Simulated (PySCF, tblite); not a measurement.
# C3H12Ge2Si2: geometry, infrared bands and NMR shifts

Aim: predict the infrared bands and NMR shifts of C3H12Ge2Si2 (`C=[C]1C[SiH2][SiH2][Ge@H]1[GeH3]`).

Programs: tblite 0.8.0 and PySCF 2.14.0, with density-fitted response routines of our own. Each step states its level of theory. These are calculated values for one molecule in the gas phase, unless marked as measured. Atoms count from 0, in the outputs and in this text.

### Step 1. The starting structure

19 atoms, charge 0, multiplicity 1; geometry from: force field or distance geometry start.

Bonds of the start (Å): C0–C1 1.32, C1–C2 1.49, C2–Si3 1.87, Si3–Si4 2.27, Si4–Ge5 2.33, Ge5–Ge6 2.39, Ge5–C1 1.94, C0–H7 1.07, C0–H8 1.10, C2–H9 1.11, C2–H10 1.11, Si3–H11 1.44, Si3–H12 1.47, Si4–H13 1.45, Si4–H14 1.45, Ge5–H15 1.54, Ge6–H16 1.56, Ge6–H17 1.54, Ge6–H18 1.53.

### Step 2. Geometry optimisation with GFN2-xTB

What the job is given:

```
{"job": {"kind": "relax", "xc": "GFN2-xTB", "basis": "xTB"}, "charge": 0, "multiplicity": 1}
C      0.250500     1.649100    -1.636400
C     -0.151200     1.128700    -0.495900
C     -1.555300     1.179700    -0.009800
Si    -2.202500    -0.574300     0.024500
Si    -0.646500    -1.383300     1.471700
Ge     0.937500     0.191800     0.810100
Ge     2.735500    -0.965000    -0.252300
H      1.247400     1.642700    -2.016200
H     -0.506900     2.148100    -2.260400
H     -2.197600     1.837600    -0.636700
H     -1.512000     1.536500     1.045400
H     -2.040500    -1.264300    -1.234700
H     -3.548900    -0.671900     0.617500
H     -0.264300    -2.747600     1.144500
H     -1.108000    -1.175600     2.833200
H      1.395400     1.105300     1.965000
H      2.056000    -1.995500    -1.206800
H      3.526100    -1.698700     0.844500
H      3.575600     0.066000    -1.014800
```

Command:

```sh
> OMP_NUM_THREADS=1 python probes_run.py task.json out
```

One launch serves the whole session: the jobs run in the order shown.

Standard output:

```text
step      E/eV     max force
  0    -538.21532    1.297
  1    -538.32086    0.740
  2    -538.40890    0.670
  3    -538.47652    0.696
  4    -538.53005    0.830
  5    -538.56766    0.665
  6    -538.61197    0.594
  7    -538.65694    0.677
  8    -538.69426    0.552
  9    -538.71691    0.485
 10    -538.72976    0.300
 11    -538.74072    0.295
 12    -538.75086    0.259
 13    -538.75777    0.182
 14    -538.76230    0.164
 15    -538.76567    0.168
 16    -538.76839    0.167
 17    -538.77078    0.122
 18    -538.77292    0.127
 19    -538.77484    0.125
 20    -538.77658    0.099
 21    -538.77823    0.095
 22    -538.78000    0.118
 23    -538.78212    0.139
 24    -538.78459    0.132
 25    -538.78701    0.102
 26    -538.78886    0.072
 27    -538.79028    0.082
 28    -538.79183    0.098
 29    -538.79397    0.127
 30    -538.79681    0.157
 31    -538.79990    0.135
 32    -538.80263    0.106
 33    -538.80496    0.098
 34    -538.80743    0.128
 35    -538.81049    0.138
 36    -538.81346    0.135
 37    -538.81542    0.107
 38    -538.81660    0.067
 39    -538.81761    0.087
 40    -538.81877    0.096
 41    -538.82006    0.086
 42    -538.82123    0.081
 43    -538.82229    0.089
 44    -538.82347    0.083
 45    -538.82480    0.097
 46    -538.82602    0.103
 47    -538.82687    0.082
 48    -538.82738    0.062
 49    -538.82781    0.052
 50    -538.82832    0.057
 51    -538.82883    0.064
 52    -538.82922    0.053
 53    -538.82948    0.038
 54    -538.82967    0.036
 55    -538.82988    0.040
 56    -538.83010    0.037
 57    -538.83031    0.031
 58    -538.83050    0.032
 59    -538.83067    0.031
 60    -538.83086    0.038
 61    -538.83103    0.033
 62    -538.83118    0.024
 63    -538.83131    0.027
 64    -538.83142    0.022
 65    -538.83153    0.022
 66    -538.83163    0.024
 67    -538.83174    0.030
 68    -538.83188    0.041
 69    -538.83212    0.048
 70    -538.83248    0.049
 71    -538.83289    0.049
 72    -538.83322    0.038
 73    -538.83346    0.034
 74    -538.83371    0.043
 75    -538.83406    0.052
 76    -538.83452    0.053
 77    -538.83501    0.052
 78    -538.83542    0.052
 79    -538.83581    0.057
 80    -538.83629    0.053
 81    -538.83690    0.080
 82    -538.83765    0.093
 83    -538.83853    0.086
 84    -538.83959    0.083
 85    -538.84078    0.085
 86    -538.84172    0.068
 87    -538.84234    0.055
 88    -538.84274    0.048
 89    -538.84328    0.061
 90    -538.84403    0.102
 91    -538.84508    0.125
 92    -538.84608    0.101
 93    -538.84673    0.077
 94    -538.84707    0.047
 95    -538.84733    0.045
 96    -538.84767    0.052
 97    -538.84812    0.053
 98    -538.84853    0.044
 99    -538.84876    0.035
100    -538.84885    0.017
101    -538.84890    0.017
102    -538.84895    0.018
103    -538.84901    0.024
104    -538.84909    0.028
105    -538.84916    0.020
106    -538.84920    0.011
107    -538.84922    0.009
```

Hardware: 1 thread of Arm Neoverse N1, shared host.

The steps of the relaxation: (not every step is listed)

```tsv
step	energy from step 0 (eV)	largest force (eV/Å)
0	0.0000	1.2970
1	-0.1055	0.7405
2	-0.1936	0.6704
3	-0.2612	0.6964
4	-0.3147	0.8297
5	-0.3523	0.6647
6	-0.3967	0.5940
7	-0.4416	0.6769
8	-0.4789	0.5521
17	-0.5555	0.1222
26	-0.5735	0.0723
35	-0.5952	0.1376
44	-0.6082	0.0825
53	-0.6142	0.0382
62	-0.6159	0.0244
71	-0.6176	0.0486
80	-0.6210	0.0528
89	-0.6280	0.0608
98	-0.6332	0.0440
102	-0.6336	0.0175
103	-0.6337	0.0238
104	-0.6338	0.0277
105	-0.6338	0.0203
106	-0.6339	0.0110
107	-0.6339	0.0091
```

Distances of close pairs at the start and the end, largest changes first:

```tsv
bond	before (Å)	after (Å)	change (Å)
Ge6–H16	1.560	1.504	-0.056
Si3–Si4	2.274	2.328	+0.054
C2–Si3	1.870	1.918	+0.048
C1–Ge5	1.941	1.984	+0.043
Si4–Ge5	2.330	2.371	+0.042
Ge6–H17	1.538	1.505	-0.034
Ge6–H18	1.533	1.504	-0.029
Si3–H11	1.445	1.470	+0.025
```

The end geometry stands in the next job.

### Step 3. Vibrational analysis with GFN2-xTB

What the job is given:

```
{"job": {"kind": "ir", "xc": "GFN2-xTB", "basis": "xTB"}, "charge": 0, "multiplicity": 1}
C      0.293461     1.326031    -1.683609
C     -0.175437     0.961779    -0.499342
C     -1.596194     1.203221    -0.095419
Si    -2.493872    -0.449493     0.279317
Si    -0.839197    -1.543734     1.497793
Ge     0.896406    -0.085630     0.801271
Ge     2.978882    -0.669681    -0.244895
H      1.315967     1.118960    -1.970460
H     -0.304540     1.849768    -2.417486
H     -2.120123     1.780719    -0.859548
H     -1.603019     1.799377     0.822600
H     -2.826603    -1.093049    -1.000163
H     -3.759680    -0.138830     0.955772
H     -0.571532    -2.936502     1.122263
H     -0.999793    -1.541329     2.956188
H      1.255832     0.927650     1.894412
H      2.806600    -1.442922    -1.523585
H      3.876215    -1.547203     0.585130
H      3.856823     0.490118    -0.627700
```

Standard output:

```text
mode    cm-1     km/mol
  1      31.8      0.08
  2      68.5      0.54
  3      74.3      0.77
  4      86.2      0.61
  5     104.7      0.52
  6     167.6      0.86
  7     240.5      4.09
  8     270.7     14.23
  9     305.8      7.01
 10     328.1     24.06
 11     345.3      2.20
 12     359.5     34.87
 13     385.5     23.62
 14     408.8     13.29
 15     413.2      6.58
 16     437.7     25.47
 17     495.7     64.77
 18     505.1      5.63
 19     529.6    551.43
 20     545.0     15.18
 21     618.7    280.26
 22     625.9    102.66
 23     643.5    170.64
 24     671.7    105.89
 25     761.9    115.60
 26     781.9    129.81
 27     789.1    636.69
 28     794.9    257.06
 29     811.8    101.65
 30     872.6    127.92
 31     874.5     68.87
 32     887.1     95.67
 33     958.8     15.56
 34    1082.2      7.35
 35    1167.7     20.32
 36    1204.3      3.71
 37    1413.4      1.30
 38    1462.9      3.48
 39    1671.3      7.22
 40    1753.6    481.95
 41    1885.2    276.55
 42    1986.0    516.11
 43    1989.5    556.22
 44    2181.0     57.69
 45    2196.3    217.15
 46    2199.4    189.32
 47    2207.6    756.49
 48    2923.5     38.10
 49    2960.7     40.41
 50    3029.5     36.80
 51    3048.7     75.32
```

Hardware: 1 thread of Arm Neoverse N1, shared host.

The strongest bands and the atoms that carry them (share of the mass-weighted mode):

```tsv
cm⁻¹	km/mol	atoms
530	551.4	H14 46 %, H12 14 %, H15 14 %
619	280.3	H15 67 %
789	636.7	H16 24 %, H18 22 %, H17 22 %
1754	481.9	H15 98 %
1885	276.6	H18 35 %, H17 33 %, H16 31 %
1986	516.1	H18 51 %, H17 47 %
1990	556.2	H16 67 %, H17 19 %, H18 12 %
2208	756.5	H13 35 %, H12 31 %, H14 25 %
```

### Step 4. Shielding tensors: PBE0/pcSseg-1

Same as in step 3 but for these lines:

```diff
@@ -1,2 +1,2 @@
-{"job": {"kind": "ir", "xc": "GFN2-xTB", "basis": "xTB"}, "charge": 0, "multiplicity": 1}
+{"job": {"kind": "nmr", "xc": "PBE0", "basis": "pcSseg-1"}, "charge": 0, "multiplicity": 1}
 C      0.293461     1.326031    -1.683609
```

With the program's defaults for keys left out, this is: GIAO PBE0/pcSseg-1 NMR shielding, non-relativistic, gas phase.

Standard output:

```text
coarse grid: 72864 points
cycle   1  E = -4853.0205599446  dE = -8.434e-01  |g| = 1.209e+00  |ddm| = 4.222e+00
cycle   2  E = -4852.9681241524  dE =  5.244e-02  |g| = 1.212e+00  |ddm| = 1.290e+00
cycle   3  E = -4853.1201897550  dE = -1.521e-01  |g| = 1.432e-01  |ddm| = 9.237e-01
cycle   4  E = -4853.1240144228  dE = -3.825e-03  |g| = 6.058e-02  |ddm| = 2.055e-01
cycle   5  E = -4853.1249027208  dE = -8.883e-04  |g| = 1.619e-02  |ddm| = 6.824e-02
cycle   6  E = -4853.1249710437  dE = -6.832e-05  |g| = 4.054e-03  |ddm| = 1.992e-02
cycle   7  E = -4853.1249744914  dE = -3.448e-06  |g| = 1.133e-03  |ddm| = 4.117e-03
final grid: 148016 points
cycle   8  E = -4853.1248747611  dE = -9.626e-09  |g| = 1.434e-03  |ddm| = 4.032e-03
cycle   9  E = -4853.1248744263  dE =  3.348e-07  |g| = 2.002e-03  |ddm| = 3.051e-03
cycle  10  E = -4853.1248750991  dE = -6.729e-07  |g| = 2.688e-04  |ddm| = 1.761e-03
cycle  11  E = -4853.1248751177  dE = -1.851e-08  |g| = 4.858e-05  |ddm| = 3.087e-04
cycle  12  E = -4853.1248751181  dE = -4.311e-10  |g| = 4.102e-06  |ddm| = 3.870e-05
converged SCF energy = -4853.1248751181

GIAO shielding tensors (ppm)
atom      isotropic    diamagn.    paramagn.     s11        s22        s33       span
  0 C       54.771     254.113    -199.342    -50.541     75.099    139.755    190.296
  1 C       27.319     266.320    -239.001    -78.562      8.944    151.575    230.137
  2 C      159.051     251.212     -92.162    142.684    144.446    190.022     47.338
  3 Si     415.508     879.545    -464.038    380.039    400.979    465.506     85.467
  4 Si     466.465     880.768    -414.303    448.592    467.296    483.507     34.915
  5 Ge    1572.822    2757.857   -1185.035   1433.608   1583.462   1701.396    267.788
  6 Ge    1676.725    2755.403   -1078.678   1632.346   1663.536   1734.293    101.947
  7 H       26.321      33.463      -7.142     21.860     24.908     32.195     10.335
  8 H       25.562      31.669      -6.108     22.675     23.776     30.234      7.558
  9 H       29.287      31.155      -1.869     24.600     27.611     35.649     11.049
 10 H       29.925      30.995      -1.069     25.840     27.751     36.184     10.345
 11 H       27.836      28.945      -1.109     24.272     25.221     34.014      9.742
 12 H       27.444      28.379      -0.935     23.631     24.610     34.091     10.460
 13 H       28.227      28.788      -0.561     23.813     25.986     34.882     11.069
 14 H       28.133      28.733      -0.601     23.975     25.055     35.367     11.392
 15 H       27.298      30.507      -3.209     20.436     22.433     39.024     18.587
 16 H       28.440      29.555      -1.115     21.473     23.301     40.546     19.073
 17 H       28.318      28.599      -0.281     21.142     22.714     41.098     19.956
 18 H       28.122      29.254      -1.132     21.013     22.628     40.725     19.711
```

Wall time 2.5 min (1 thread of Arm Neoverse N1, shared host); peak memory 1.1 GiB.

The references, computed at this level on geometries of the same kind, shield at (ppm): ¹H TMS 31.72, ¹³C TMS 186.9, ²⁹Si TMS 349.2, ⁷³Ge GeMe4 1331. Their shielding less the atom's gives the shift. The references are single molecules in the gas phase. Atoms listed in one row are averaged.

```tsv
atoms	environment	σ (ppm)	δ (ppm)
C1	fully substituted alkene carbon	27.3	159.6
C0	terminal =CH2 carbon	54.8	132.2
C2	allylic sp3 CH2 bonded to Si	159.1	27.9
H8	hydrogen on a terminal =CH2 carbon	25.56	6.16
H7	hydrogen on a terminal =CH2 carbon	26.32	5.40
H15	hydrogen on a germanium bonded to C, Ge, Si, in a 5-membered ring	27.30	4.42
H12	hydrogen on a silicon bonded to C, Si, in a 5-membered ring	27.44	4.27
H11	hydrogen on a silicon bonded to C, Si, in a 5-membered ring	27.84	3.88
H14	hydrogen on a silicon bonded to Ge, Si, in a 5-membered ring	28.13	3.58
H13	hydrogen on a silicon bonded to Ge, Si, in a 5-membered ring	28.23	3.49
H16, H17, H18	hydrogen on a germanium bonded to Ge	28.29	3.42
H9	hydrogen on an allylic sp3 CH2 bonded to Si	29.29	2.43
H10	hydrogen on an allylic sp3 CH2 bonded to Si	29.93	1.79
Si3	silicon bonded to C, Si, 2 H, in a 5-membered ring	415.5	-66.3
Si4	silicon bonded to Ge, Si, 2 H, in a 5-membered ring	466.5	-117.3
Ge5	germanium bonded to C, Ge, Si, H, in a 5-membered ring	1573	-242
Ge6	germanium bonded to Ge, 3 H	1677	-346
```

Charges from the same density, by scheme (e):

```tsv
atoms	Mulliken	IAO	Hirshfeld	ESP fit
C0	-0.08	-0.32	-0.11	-0.51
C1	-0.61	-0.18	-0.08	0.03
C2	-0.41	-0.52	-0.16	-0.29
Si3	0.38	0.47	0.25	0.32
Si4	0.19	0.16	0.15	0.06
Ge5	0.08	0.23	0.17	0.13
Ge6	-0.02	0.21	0.20	0.07
```

Mayer bond orders: C0–C1 1.98, C1–C2 1.02, C2–Si3 0.88, Si3–Si4 0.88, Si4–Ge5 0.87, Ge5–Ge6 0.92, Ge5–C1 0.81.

Ring of atoms C1, C2, Si3, Si4, Ge5: NICS(0) -2.8, NICS(1) -3.3, NICS(1)zz 1.2 ppm (means of both faces).

The fields below are evaluated on a grid from the run's orbitals.

Frontier orbitals at PBE0/pcSseg-1, with the share of their density that lies nearest to each atom:

```tsv
orbital	energy (eV)	lies on
HOMO	-7.24	C0 32 %; C1 24 %; C2 7 %
LUMO	-0.92	Ge5 15 %; Si4 15 %; Ge6 8 %
```

ELF in a plane through or near 8 of the atoms.

Ten even steps from '0' (0.00) to '9' (1.00):
```
0000000000000000000000000000
0000000000000000000000000000
0000000000000000000000000000
0000000000000001110000000000
0000022000000244442000000000
0003999610002321023100000000
0018999931125617817411110000
0018999744556860199658994000
0002571425742565882179999100
0000134473742320224549999100
0002674114325763488336873000
0003898520004646667410000000
0001575103875884368500000000
0000000009994252089940000000
0000000019986997039930000000
0000000002217999000000000000
0000000000002897000000000000
0000000000000000000000000000
0000000000000000000000000000
0000000000000000000000000000
```
The map spans 12.9 Å across and 11.4 Å up, centred on the molecule. Atoms in the plane (x, y in Å): C0 (-0.4, -2.1), Si3 (2.5, 0.4), Si4 (0.9, 2.1), Ge6 (-3.0, 0.4), H7 (-1.5, -2.1), H8 (0.1, -3.0), H12 (3.8, 0.6), H17 (-3.9, 1.7).

log10 of the density (e/Å³) in the same plane.

Values, 10 rows by 14 columns:
```
-4.0 -4.0 -4.0 -4.0 -4.0 -4.0 -4.0 -4.0 -4.0 -4.0 -4.0 -4.0 -4.0 -4.0
-4.0 -4.0 -4.0 -4.0 -4.0 -4.0 -3.0 -2.5 -2.4 -2.7 -3.5 -4.0 -4.0 -4.0
-4.0 -3.5 -2.6 -2.3 -2.6 -2.6 -1.7 -0.9 -0.7 -1.3 -2.4 -3.4 -4.0 -4.0
-4.0 -2.4 -1.1 -0.5 -1.2 -1.5 -0.9 -0.3  1.1 -0.6 -1.5 -2.1 -2.8 -4.0
-3.8 -2.3 -1.0  0.1  0.5 -0.5 -0.3 -0.5 -0.4 -0.2 -0.3 -0.4 -1.7 -3.3
-3.9 -2.4 -1.2 -0.3 -0.3 -0.9 -0.6 -0.3 -0.4 -0.1 -0.6 -1.2 -2.2 -3.5
-4.0 -2.9 -1.9 -1.4 -1.6 -0.6  0.1  0.1 -0.5 -0.3 -1.5 -2.6 -3.4 -4.0
-4.0 -4.0 -3.4 -3.0 -2.1 -0.6  0.0  0.0 -1.4 -1.2 -2.1 -3.6 -4.0 -4.0
-4.0 -4.0 -4.0 -4.0 -3.7 -2.7 -1.8 -1.4 -2.4 -3.3 -4.0 -4.0 -4.0 -4.0
-4.0 -4.0 -4.0 -4.0 -4.0 -4.0 -3.8 -3.6 -4.0 -4.0 -4.0 -4.0 -4.0 -4.0
```
The map spans 12.9 Å across and 11.4 Å up, centred on the molecule. Atoms in the plane (x, y in Å): C0 (-0.4, -2.1), Si3 (2.5, 0.4), Si4 (0.9, 2.1), Ge6 (-3.0, 0.4), H7 (-1.5, -2.1), H8 (0.1, -3.0), H12 (3.8, 0.6), H17 (-3.9, 1.7).

On the surface of density 0.002 e/bohr³ the electrostatic potential runs from -0.59 V near C0 to 1.04 V near H10.

### Step 5. Summary of results

```
                                                              quantity                                                           value
                             strongest single infrared mode (GFN2-xTB)                                           2208 cm⁻¹, 756 km/mol
                                          zero-point energy (GFN2-xTB)                                                   75.1 kcal/mol
                                ¹³C shifts against TMS (PBE0/pcSseg-1)                                          159.6, 132.2, 27.9 ppm
¹H shifts against TMS (PBE0/pcSseg-1, means over atoms taken as alike)  6.16, 5.40, 4.42, 4.27, 3.88, 3.58, 3.49, 3.42, 2.43, 1.79 ppm
                               ²⁹Si shifts against TMS (PBE0/pcSseg-1)                                               -66.3, -117.3 ppm
                             ⁷³Ge shifts against GeMe4 (PBE0/pcSseg-1)                                                  -242, -346 ppm
                                 surface potential, least and greatest                                              -0.59 V and 1.04 V
```

The optimisation took 107 steps and gained 0.634 eV; among the close pairs (by a distance rule), Ge6–H16 changed most, from 1.560 to 1.504 Å. No mode is imaginary among the 51: a minimum at this level. The strongest single mode, at 2208 cm⁻¹, is spread over several atoms, H13, H12, H14 among them. Unscaled tight-binding wavenumbers are off by several per cent, some by more. Its intensities can rank the bands wrongly. The most deshielded carbon is C1 (fully substituted alkene carbon), at 159.6 ppm: as expected for a trigonal carbon in a double bond. At PBE0/pcSseg-1: Shielding is most anisotropic at Ge5 (span 268 ppm, paramagnetic term -1185 ppm). By nearest atom (PBE0/pcSseg-1), the HOMO sits on C0 32 %; C1 24 % and the LUMO on Ge5 15 %; Si4 15 %. Spin-orbit coupling is left out, which matters for shieldings and couplings at and beside the heavy atoms.
